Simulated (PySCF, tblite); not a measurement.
# CH₁₂AsNSi₃: geometry, infrared bands and NMR shifts

Aim: predict the infrared bands and NMR shifts of CH₁₂AsNSi₃ (`C[SiH2][AsH][SiH2]N[SiH3]`).

The runs use tblite 0.8.0 and PySCF 2.14.0, with density-fitted response routines of our own; the level of theory stands in each step. All values are computed, except where a source is named. Atoms count from 0, in the outputs and in this text.

## (1) Starting geometry

18 atoms, charge 0, multiplicity 1; geometry from: force field or distance geometry start.

Bonds of the start (Å): C0–Si1 1.86, Si1–As2 2.31, As2–Si3 2.28, Si3–N4 1.80, N4–Si5 1.80, C0–H6 1.13, C0–H7 1.13, C0–H8 1.10, Si1–H9 1.49, Si1–H10 1.47, As2–H11 1.57, Si3–H12 1.44, Si3–H13 1.49, N4–H14 1.04, Si5–H15 1.48, Si5–H16 1.47, Si5–H17 1.46.

## (2) Geometry optimisation with GFN2-xTB

The job: settings as JSON, then the geometry in Å.

```
{"job": {"kind": "relax", "xc": "GFN2-xTB", "basis": "xTB"}, "charge": 0, "multiplicity": 1}
C     -2.100900     1.370600    -0.460700
Si    -2.743800    -0.355200    -0.228300
As    -1.081800    -1.944300    -0.032500
Si     1.021500    -1.198600    -0.516300
N      1.549600     0.189300     0.502900
Si     2.913900     0.947900    -0.391500
H     -2.996500     1.985900    -0.772300
H     -1.780600     1.832200     0.516200
H     -1.320000     1.453600    -1.225600
H     -3.505400    -0.351900     1.055200
H     -3.646100    -0.699100    -1.339200
H     -1.432100    -3.140800    -0.981200
H      1.258500    -0.860100    -1.893000
H      1.958100    -2.304200    -0.160500
H      1.963700    -0.234300     1.363200
H      4.140900     0.807100     0.425000
H      3.149700     0.181500    -1.629300
H      2.642600     2.326400    -0.773300
```

The run is started by

```
OMP_NUM_THREADS=1 python probes_run.py task.json out
```

This one command runs all jobs of the session in turn.

**Question.** This job is followed by: GFN2-xTB harmonic vibrations, gas phase; GIAO PBE0/pcSseg-1 NMR shielding, non-relativistic, gas phase. Predict these results of the whole session: strongest single infrared mode (GFN2-xTB); zero-point energy (GFN2-xTB); 13C shifts against TMS (PBE0/pcSseg-1); 1H shifts against TMS (PBE0/pcSseg-1, means over atoms taken as alike); 29Si shifts against TMS (PBE0/pcSseg-1); 75As shifts against AsH3 (PBE0/pcSseg-1); 15N shifts against NH3 (PBE0/pcSseg-1).

As calculated:

| quantity | value |
| --- | --- |
| strongest single infrared mode (GFN2-xTB) | 1872 cm⁻¹, 696 km/mol |
| zero-point energy (GFN2-xTB) | 72.9 kcal/mol |
| 13C shifts against TMS (PBE0/pcSseg-1) | -4.4 ppm |
| 1H shifts against TMS (PBE0/pcSseg-1, means over atoms taken as alike) | 5.48, 4.74, 4.72, 1.26, 0.41, -0.79 ppm |
| 29Si shifts against TMS (PBE0/pcSseg-1) | -21.4, -42.7, -55.4 ppm |
| 75As shifts against AsH3 (PBE0/pcSseg-1) | -71 ppm |
| 15N shifts against NH3 (PBE0/pcSseg-1) | 6.5 ppm |

**Reading.** Over 255 steps the energy fell by 1.320 eV; of the close pairs, N4–Si5 changed most, 1.799 to 1.728 Å. No mode is imaginary among the 48: a minimum at this level. The strongest single mode, at 1872 cm⁻¹, moves mainly H11. GFN2-xTB is a fitted tight-binding method: band positions and strengths are rough. Its intensities can rank the bands wrongly. At PBE0/pcSseg-1: The widest tensor belongs to As2: span 394 ppm, with a paramagnetic part of -822 ppm. Spin-orbit coupling is left out, which matters for shieldings and couplings at and beside the heavy atoms.

Wall time with 18 atoms in the input: PBE0/pcSseg-1 NMR shielding in PySCF, 60 s, on one thread of Intel Xeon at 2.7 GHz. Time covers all that its run computed. The hosts were shared with other jobs, which can slow a run.
